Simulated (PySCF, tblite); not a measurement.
# C₄H₇N₃: deprotonation, NMR shifts

Aim: compute the deprotonation, NMR shifts of C₄H₇N₃ (`Cc1cnnn1C`).

Programs: tblite 0.8.0 and PySCF 2.14.0, with routines of our own; each step states its level. All values are computed. Atoms count from 0.

## 1. The system as given

14 atoms, charge 0, multiplicity 1; geometry from: start built from the parent or by distance geometry.

## 2. Relaxing the molecule with GFN2-xTB

What the job is given:

```
{"job": {"kind": "relax", "xc": "GFN2-xTB", "basis": "xTB"}, "charge": 0, "multiplicity": 1}
C     -1.127600    -1.182000     0.001400
C     -0.607300     0.204400    -0.133400
C     -1.246700     1.370700    -0.356700
N     -0.351200     2.404500    -0.400000
N      0.847000     1.849000    -0.138000
N      0.698700     0.547200     0.002700
C      1.793100    -0.357900     0.267100
H     -1.733100    -1.299100     0.951200
H     -1.810100    -1.397200    -0.848100
H     -0.335100    -1.934100     0.021400
H     -2.357000     1.478200    -0.522600
H      2.149100    -0.896200    -0.630900
H      2.616400     0.259400     0.680300
H      1.462500    -1.048000     1.061200
```

The run is started by

```sh
> OMP_NUM_THREADS=1 python redox_run.py task.json out
```

One launch serves the whole session: the jobs run in the order shown.

The log of the run:

```text
step      E/eV     max force
  0    -567.91332    3.075
  1    -568.12055    1.476
  2    -568.16006    0.555
  3    -568.18040    0.484
  4    -568.19055    0.265
  5    -568.19528    0.242
  6    -568.20013    0.198
  7    -568.20459    0.247
  8    -568.20760    0.178
  9    -568.21002    0.111
 10    -568.21246    0.121
 11    -568.21466    0.134
 12    -568.21611    0.082
 13    -568.21694    0.064
 14    -568.21758    0.061
 15    -568.21824    0.081
 16    -568.21884    0.066
 17    -568.21928    0.045
 18    -568.21960    0.045
 19    -568.21986    0.050
 20    -568.22010    0.042
 21    -568.22037    0.042
 22    -568.22069    0.051
 23    -568.22108    0.058
 24    -568.22156    0.067
 25    -568.22211    0.062
 26    -568.22272    0.058
 27    -568.22333    0.069
 28    -568.22387    0.062
 29    -568.22429    0.042
 30    -568.22459    0.041
 31    -568.22481    0.050
 32    -568.22502    0.050
 33    -568.22526    0.044
 34    -568.22557    0.044
 35    -568.22597    0.051
 36    -568.22649    0.063
 37    -568.22722    0.089
 38    -568.22834    0.151
 39    -568.22997    0.192
 40    -568.23197    0.170
 41    -568.23389    0.120
 42    -568.23533    0.071
 43    -568.23389    0.242
 44    -568.23685    0.075
 45    -568.23741    0.055
 46    -568.23839    0.093
 47    -568.23881    0.037
 48    -568.23906    0.039
 49    -568.23971    0.058
 50    -568.24000    0.044
 51    -568.24038    0.051
 52    -568.24071    0.039
 53    -568.24088    0.049
 54    -568.24118    0.041
 55    -568.24145    0.040
 56    -568.24190    0.038
 57    -568.24211    0.038
 58    -568.24239    0.045
 59    -568.24276    0.052
 60    -568.24314    0.056
 61    -568.24361    0.049
 62    -568.24362    0.103
 63    -568.24431    0.060
 64    -568.24461    0.054
 65    -568.24545    0.069
 66    -568.24587    0.053
 67    -568.24648    0.073
 68    -568.24730    0.059
 69    -568.24791    0.068
 70    -568.24898    0.062
 71    -568.24952    0.108
 72    -568.25027    0.061
 73    -568.25072    0.050
 74    -568.25112    0.043
 75    -568.25158    0.049
 76    -568.25188    0.056
 77    -568.25240    0.058
 78    -568.25286    0.064
 79    -568.25361    0.076
 80    -568.25451    0.095
 81    -568.25555    0.096
 82    -568.25618    0.089
 83    -568.25638    0.091
 84    -568.25706    0.046
 85    -568.25728    0.039
 86    -568.25753    0.034
 87    -568.25769    0.025
 88    -568.25781    0.025
 89    -568.25786    0.021
 90    -568.25789    0.016
 91    -568.25791    0.014
 92    -568.25795    0.017
 93    -568.25799    0.017
 94    -568.25802    0.012
 95    -568.25805    0.010
 96    -568.25808    0.014
 97    -568.25812    0.016
 98    -568.25815    0.012
 99    -568.25817    0.013
100    -568.25818    0.011
101    -568.25819    0.007
```

Step by step: (not every step is listed)

| step | energy from step 0 (eV) | largest force (eV/Å) |
| --- | --- | --- |
| 0 | 0.0000 | 3.0754 |
| 1 | -0.2072 | 1.4763 |
| 2 | -0.2467 | 0.5549 |
| 3 | -0.2671 | 0.4841 |
| 4 | -0.2772 | 0.2652 |
| 5 | -0.2820 | 0.2415 |
| 6 | -0.2868 | 0.1975 |
| 7 | -0.2913 | 0.2471 |
| 8 | -0.2943 | 0.1785 |
| 16 | -0.3055 | 0.0664 |
| 24 | -0.3082 | 0.0671 |
| 32 | -0.3117 | 0.0499 |
| 40 | -0.3187 | 0.1705 |
| 48 | -0.3257 | 0.0389 |
| 56 | -0.3286 | 0.0382 |
| 64 | -0.3313 | 0.0543 |
| 72 | -0.3370 | 0.0609 |
| 80 | -0.3412 | 0.0946 |
| 88 | -0.3445 | 0.0245 |
| 96 | -0.3448 | 0.0143 |
| 97 | -0.3448 | 0.0157 |
| 98 | -0.3448 | 0.0119 |
| 99 | -0.3448 | 0.0132 |
| 100 | -0.3449 | 0.0114 |
| 101 | -0.3449 | 0.0073 |

Close pairs (by a distance rule), those that changed most:

| bond | before (Å) | after (Å) | change (Å) |
| --- | --- | --- | --- |
| N3–N4 | 1.346 | 1.278 | -0.069 |
| C2–H10 | 1.128 | 1.070 | -0.058 |
| C0–H7 | 1.132 | 1.091 | -0.042 |
| C1–C2 | 1.349 | 1.380 | +0.031 |
| C0–H8 | 1.111 | 1.086 | -0.024 |
| C2–N3 | 1.368 | 1.345 | -0.023 |
| C6–H12 | 1.109 | 1.088 | -0.021 |
| N5–C6 | 1.445 | 1.431 | -0.014 |

The end geometry stands in the next job.

## 3. Infrared spectrum with GFN2-xTB

What the job is given:

```
{"job": {"kind": "ir", "xc": "GFN2-xTB", "basis": "xTB"}, "charge": 0, "multiplicity": 1}
C     -1.128730    -1.216661    -0.080431
C     -0.631563     0.175746    -0.167399
C     -1.239644     1.375669    -0.473527
N     -0.314094     2.349528    -0.407091
N      0.811761     1.838105    -0.084785
N      0.658885     0.525495     0.068615
C      1.753411    -0.321347     0.431430
H     -0.981766    -1.617246     0.923282
H     -2.189003    -1.242143    -0.315545
H     -0.597577    -1.859717    -0.783119
H     -2.257938     1.582085    -0.729230
H      1.934369    -1.068924    -0.343648
H      2.633095     0.309292     0.542241
H      1.547438    -0.830827     1.374875
```

The log of the run:

```text
mode    cm-1     km/mol
  1     109.8      0.02
  2     127.8      0.04
  3     215.8      3.59
  4     236.7      0.90
  5     270.2      0.45
  6     385.3      1.75
  7     618.9      0.74
  8     656.4      0.64
  9     685.5      0.22
 10     762.7      0.16
 11     825.9      3.51
 12     952.4     10.77
 13    1001.6      3.43
 14    1034.3     24.74
 15    1036.7      6.68
 16    1103.6      0.07
 17    1107.0      0.34
 18    1190.1      9.08
 19    1279.6     34.21
 20    1308.2     42.74
 21    1363.9     80.05
 22    1393.5      1.83
 23    1405.0      8.79
 24    1447.9     16.95
 25    1453.1      8.79
 26    1462.6      2.31
 27    1474.6     10.09
 28    1477.4      0.08
 29    1561.7      3.68
 30    2979.2     18.05
 31    2989.9     23.24
 32    2992.4     14.01
 33    3003.6     30.64
 34    3049.7      2.15
 35    3059.4     13.03
 36    3189.1     20.44
ZPE 294.351  H(298)-E 314.965  G(298)-E 213.622 kJ/mol  S 339.91 J/(mol K)
```

The strongest bands and the atoms that carry them (share of the mass-weighted mode):

| cm⁻¹ | km/mol | atoms |
| --- | --- | --- |
| 1034 | 24.7 | N4 29 %, H12 28 %, C6 13 %, H13 10 % |
| 1280 | 34.2 | N5 40 %, N4 19 % |
| 1308 | 42.7 | N3 38 %, N4 25 %, C2 17 %, N5 13 % |
| 1364 | 80.0 | N3 29 %, N4 23 %, C2 21 %, C1 10 % |
| 2979 | 18.1 | H11 51 %, H13 40 % |
| 2990 | 23.2 | H7 47 %, H9 45 % |
| 3004 | 30.6 | H9 47 %, H7 45 % |
| 3189 | 20.4 | H10 92 % |

## 4. Relaxing the molecule at PBE0-D3(BJ)/def2-SVP

Settings changed since step 3:

```diff
@@ -1,2 +1,2 @@
-{"job": {"kind": "ir", "xc": "GFN2-xTB", "basis": "xTB"}, "charge": 0, "multiplicity": 1}
+{"job": {"xc": "PBE0", "basis": "def2-SVP", "d3": "d3bj", "grid": 1, "kind": "geom"}, "charge": 0, "multiplicity": 1}
 C     -1.128730    -1.216661    -0.080431
```

The log of the run:

```text
step   0  E = -320.26641335  max force = 0.019528
step   1  E = -320.26763789  max force = 0.002716
step   2  E = -320.26766356  max force = 0.000312
step   3  E = -320.26766331  max force = 0.000061
optimisation converged
```

Run time: 64 s. Hardware: 1 thread of Intel Xeon at 2.70GHz, shared host; peak memory 0.58 GiB.

Relaxation path:

| step | energy from step 0 (eV) | largest force component (eV/Å) |
| --- | --- | --- |
| 0 | 0.0000 | 1.0042 |
| 1 | -0.0333 | 0.1397 |
| 2 | -0.0340 | 0.0160 |
| 3 | -0.0340 | 0.0031 |

Close pairs (by a distance rule), those that changed most:

| bond | before (Å) | after (Å) | change (Å) |
| --- | --- | --- | --- |
| C2–H10 | 1.070 | 1.088 | +0.018 |
| C0–H9 | 1.091 | 1.102 | +0.011 |
| C0–H7 | 1.091 | 1.102 | +0.011 |
| C0–H8 | 1.086 | 1.098 | +0.011 |
| N3–N4 | 1.278 | 1.288 | +0.010 |
| C2–N3 | 1.345 | 1.354 | +0.009 |
| C6–H13 | 1.092 | 1.100 | +0.008 |
| C6–H11 | 1.092 | 1.100 | +0.008 |

The end geometry stands in the next job.

| at the end point | value |
| --- | --- |
| point group (found at 0.08 Å tolerance) | Cs |
| rotational constants (GHz, main isotopes) | 3.991, 3.351, 1.865 |
| dipole moment (D) | 5.09 |

## 5. Single point (C₄H₇N₃): M06-2X/ma-def2-SVP

Geometry: PBE0-D3(BJ)/def2-SVP.

What the job is given:

```
{"job": {"kind": "sp", "xc": "M06-2X", "basis": "ma-def2-SVP", "grid": 3}, "charge": 0, "multiplicity": 1}
C     -1.136412    -1.222504    -0.079925
C     -0.633914     0.170903    -0.169342
C     -1.236775     1.373883    -0.480886
N     -0.308053     2.357146    -0.416254
N      0.826694     1.845393    -0.085986
N      0.654023     0.528440     0.068279
C      1.763363    -0.307559     0.437694
H     -1.004142    -1.641483     0.930756
H     -2.207621    -1.251098    -0.317144
H     -0.617168    -1.890585    -0.786026
H     -2.274063     1.572214    -0.742860
H      1.965275    -1.061169    -0.338054
H      2.637169     0.345645     0.544782
H      1.571495    -0.818271     1.393084
```

The log of the run:

```text
coarse grid: 53384 points
cycle   1  E = -320.4332712633  dE =  1.493e+00  |g| = 4.465e-01  |ddm| = 5.134e+00
cycle   2  E = -320.4169705085  dE =  1.630e-02  |g| = 5.653e-01  |ddm| = 1.644e+00
cycle   3  E = -320.4833916200  dE = -6.642e-02  |g| = 8.743e-02  |ddm| = 8.683e-01
cycle   4  E = -320.4849531462  dE = -1.562e-03  |g| = 3.073e-02  |ddm| = 1.463e-01
cycle   5  E = -320.4851516557  dE = -1.985e-04  |g| = 9.939e-03  |ddm| = 6.066e-02
cycle   6  E = -320.4851721334  dE = -2.048e-05  |g| = 2.854e-03  |ddm| = 1.635e-02
cycle   7  E = -320.4851740170  dE = -1.884e-06  |g| = 9.510e-04  |ddm| = 6.129e-03
final grid: 166840 points
cycle   8  E = -320.4846024721  dE = -3.498e-06  |g| = 1.455e-03  |ddm| = 2.380e-02
cycle   9  E = -320.4846023642  dE =  1.079e-07  |g| = 1.753e-03  |ddm| = 5.921e-03
cycle  10  E = -320.4846030280  dE = -6.638e-07  |g| = 2.681e-04  |ddm| = 3.198e-03
cycle  11  E = -320.4846030459  dE = -1.789e-08  |g| = 6.915e-05  |ddm| = 4.641e-04
cycle  12  E = -320.4846030475  dE = -1.580e-09  |g| = 1.889e-05  |ddm| = 1.950e-04
converged SCF energy = -320.4846030475
```

It took 28 s on 1 thread of Intel Xeon at 2.70GHz, shared host; peak memory 0.6 GiB.

## 6. Geometry optimisation with GFN2-xTB

This step treats C₄H₆N₃−, `C=C1C=N[N-]N1C`.

What the job is given:

```
{"job": {"kind": "relax", "xc": "GFN2-xTB", "basis": "xTB"}, "charge": -1, "multiplicity": 1}
C     -1.120200    -1.228600    -0.085200
C     -0.644600     0.179600    -0.192400
C     -1.219300     1.366300    -0.477700
N     -0.310500     2.371800    -0.436900
N      0.823500     1.841600    -0.074600
N      0.643000     0.526700     0.059500
C      1.763800    -0.301700     0.426700
H     -2.196200    -1.242100    -0.312100
H     -0.608200    -1.897400    -0.787300
H     -2.283400     1.569500    -0.737600
H      1.958400    -1.065100    -0.344900
H      2.628700     0.338900     0.544700
H      1.560300    -0.815900     1.409700
```

The log of the run:

```text
step      E/eV     max force
  0    -557.87729    5.061
  1    -558.12496    2.124
  2    -558.19768    0.884
  3    -558.23646    0.692
  4    -558.28613    0.883
  5    -558.33197    0.756
  6    -558.37699    0.798
  7    -558.41610    0.828
  8    -558.45249    0.531
  9    -558.47805    0.486
 10    -558.49968    0.618
 11    -558.51029    0.726
 12    -558.52804    0.391
 13    -558.53709    0.270
 14    -558.54640    0.288
 15    -558.55192    0.253
 16    -558.55623    0.123
 17    -558.55773    0.129
 18    -558.55905    0.167
 19    -558.56057    0.164
 20    -558.56221    0.119
 21    -558.56355    0.083
 22    -558.56456    0.097
 23    -558.56538    0.079
 24    -558.56601    0.060
 25    -558.56641    0.048
 26    -558.56667    0.039
 27    -558.56689    0.036
 28    -558.56711    0.039
 29    -558.56733    0.037
 30    -558.56750    0.039
 31    -558.56765    0.042
 32    -558.56784    0.039
 33    -558.56811    0.052
 34    -558.56849    0.065
 35    -558.56890    0.062
 36    -558.56926    0.058
 37    -558.56951    0.040
 38    -558.56967    0.044
 39    -558.56978    0.040
 40    -558.56987    0.028
 41    -558.56997    0.028
 42    -558.57010    0.042
 43    -558.57025    0.053
 44    -558.57040    0.043
 45    -558.57050    0.027
 46    -558.57059    0.023
 47    -558.57067    0.023
 48    -558.57076    0.025
 49    -558.57081    0.017
 50    -558.57085    0.018
 51    -558.57088    0.015
 52    -558.57091    0.017
 53    -558.57096    0.017
 54    -558.57101    0.022
 55    -558.57106    0.023
 56    -558.57112    0.021
 57    -558.57119    0.022
 58    -558.57123    0.015
 59    -558.57124    0.010
```

Step by step: (not every step is listed)

| step | energy from step 0 (eV) | largest force (eV/Å) |
| --- | --- | --- |
| 0 | 0.0000 | 5.0611 |
| 1 | -0.2477 | 2.1236 |
| 2 | -0.3204 | 0.8838 |
| 3 | -0.3592 | 0.6915 |
| 4 | -0.4088 | 0.8831 |
| 5 | -0.4547 | 0.7565 |
| 6 | -0.4997 | 0.7976 |
| 7 | -0.5388 | 0.8276 |
| 8 | -0.5752 | 0.5308 |
| 12 | -0.6508 | 0.3910 |
| 16 | -0.6789 | 0.1226 |
| 20 | -0.6849 | 0.1188 |
| 24 | -0.6887 | 0.0605 |
| 28 | -0.6898 | 0.0391 |
| 32 | -0.6906 | 0.0395 |
| 36 | -0.6920 | 0.0584 |
| 40 | -0.6926 | 0.0275 |
| 44 | -0.6931 | 0.0430 |
| 48 | -0.6935 | 0.0255 |
| 52 | -0.6936 | 0.0172 |
| 54 | -0.6937 | 0.0225 |
| 55 | -0.6938 | 0.0226 |
| 56 | -0.6938 | 0.0209 |
| 57 | -0.6939 | 0.0221 |
| 58 | -0.6939 | 0.0153 |
| 59 | -0.6939 | 0.0096 |

Close pairs (by a distance rule), those that changed most:

| bond | before (Å) | after (Å) | change (Å) |
| --- | --- | --- | --- |
| C0–C1 | 1.490 | 1.360 | -0.130 |
| C1–C2 | 1.349 | 1.426 | +0.077 |
| N4–N5 | 1.334 | 1.394 | +0.060 |
| C2–H9 | 1.114 | 1.078 | -0.036 |
| C1–N5 | 1.357 | 1.384 | +0.027 |
| C6–H12 | 1.128 | 1.101 | -0.027 |
| C2–N3 | 1.356 | 1.330 | -0.025 |
| N5–C6 | 1.441 | 1.418 | -0.023 |

The final coordinates are the input of the step that follows.

## 7. Infrared spectrum with GFN2-xTB

What the job is given:

```
{"job": {"kind": "ir", "xc": "GFN2-xTB", "basis": "xTB"}, "charge": -1, "multiplicity": 1}
C     -1.126839    -1.121904    -0.307837
C     -0.645896     0.149843    -0.259933
C     -1.247843     1.423559    -0.480402
N     -0.355079     2.395270    -0.310349
N      0.798425     1.908188     0.004841
N      0.652626     0.522176     0.041285
C      1.741382    -0.327361     0.365019
H     -2.157805    -1.307854    -0.561571
H     -0.507722    -1.982948    -0.106700
H     -2.269421     1.639247    -0.747535
H      1.931020    -1.055907    -0.437243
H      2.628062     0.293668     0.500719
H      1.554324    -0.892565     1.291612
```

The log of the run:

```text
mode    cm-1     km/mol
  1      97.2      0.14
  2     111.9      2.82
  3     227.3     35.96
  4     253.2      2.29
  5     366.6     28.68
  6     384.9      3.50
  7     548.4      1.97
  8     560.9      0.22
  9     626.9      7.14
 10     648.6      1.50
 11     701.3      0.12
 12     767.6      8.67
 13     924.9      3.46
 14     962.0     12.16
 15     985.2     67.78
 16    1106.5      1.11
 17    1127.0      0.63
 18    1197.2      2.72
 19    1229.1     65.50
 20    1315.6    175.91
 21    1378.4    102.70
 22    1396.7      8.75
 23    1413.1     25.68
 24    1451.7     38.83
 25    1470.0      0.16
 26    1508.7      4.64
 27    1669.4    318.18
 28    2815.5    106.81
 29    2866.7    104.79
 30    2993.4     53.30
 31    3042.4    177.72
 32    3063.4     16.95
 33    3072.7    298.15
ZPE 252.915  H(298)-E 273.955  G(298)-E 172.296 kJ/mol  S 340.97 J/(mol K)
```

Which atoms move in the most intense modes:

| cm⁻¹ | km/mol | atoms |
| --- | --- | --- |
| 985 | 67.8 | N4 32 %, H11 16 %, N3 11 % |
| 1316 | 175.9 | N4 39 %, N3 27 %, N5 13 % |
| 1378 | 102.7 | N5 21 %, C6 20 %, N3 13 %, H11 11 % |
| 1669 | 318.2 | C1 62 %, C0 26 % |
| 2816 | 106.8 | H12 61 %, H10 31 % |
| 2867 | 104.8 | H10 63 %, H12 33 % |
| 3042 | 177.7 | H8 92 % |
| 3073 | 298.1 | H9 49 %, H7 44 % |

## 8. Optimising the geometry at PBE0-D3(BJ)/def2-SVP

This step treats C₄H₆N₃−, `C=C1C=N[N-]N1C`.

Settings changed since step 7:

```diff
@@ -1,2 +1,2 @@
-{"job": {"kind": "ir", "xc": "GFN2-xTB", "basis": "xTB"}, "charge": -1, "multiplicity": 1}
+{"job": {"xc": "PBE0", "basis": "def2-SVP", "d3": "d3bj", "grid": 1, "kind": "geom"}, "charge": -1, "multiplicity": 1}
 C     -1.126839    -1.121904    -0.307837
```

The log of the run:

```text
step   0  E = -319.64287304  max force = 0.019493
step   1  E = -319.64505172  max force = 0.002595
step   2  E = -319.64485006  max force = 0.002741
step   3  E = -319.64508215  max force = 0.001028
step   4  E = -319.64509673  max force = 0.001391
step   5  E = -319.64511478  max force = 0.000460
step   6  E = -319.64511604  max force = 0.000063
optimisation converged
```

Wall time 57 s (1 thread of Intel Xeon at 2.70GHz, shared host); peak memory 0.52 GiB.

The steps of the relaxation: (the energy doesn't fall at every step)

| step | energy from step 0 (eV) | largest force component (eV/Å) |
| --- | --- | --- |
| 0 | 0.0000 | 1.0024 |
| 1 | -0.0593 | 0.1334 |
| 2 | -0.0538 | 0.1409 |
| 3 | -0.0601 | 0.0529 |
| 4 | -0.0605 | 0.0715 |
| 5 | -0.0610 | 0.0237 |
| 6 | -0.0610 | 0.0032 |

Close pairs (by a distance rule), those that changed most:

| bond | before (Å) | after (Å) | change (Å) |
| --- | --- | --- | --- |
| C0–C1 | 1.360 | 1.389 | +0.028 |
| C2–N3 | 1.330 | 1.349 | +0.018 |
| C0–H7 | 1.078 | 1.091 | +0.013 |
| C0–H8 | 1.079 | 1.092 | +0.013 |
| C2–H9 | 1.078 | 1.090 | +0.012 |
| N4–N5 | 1.394 | 1.383 | -0.011 |
| C6–H10 | 1.100 | 1.109 | +0.009 |
| C6–H11 | 1.091 | 1.099 | +0.008 |

The final coordinates are the input of the step that follows.

| at the end point | value |
| --- | --- |
| point group (found at 0.08 Å tolerance) | Cs |
| rotational constants (GHz, main isotopes) | 4.181, 3.438, 1.909 |

(Continued in part 2 of 4.)
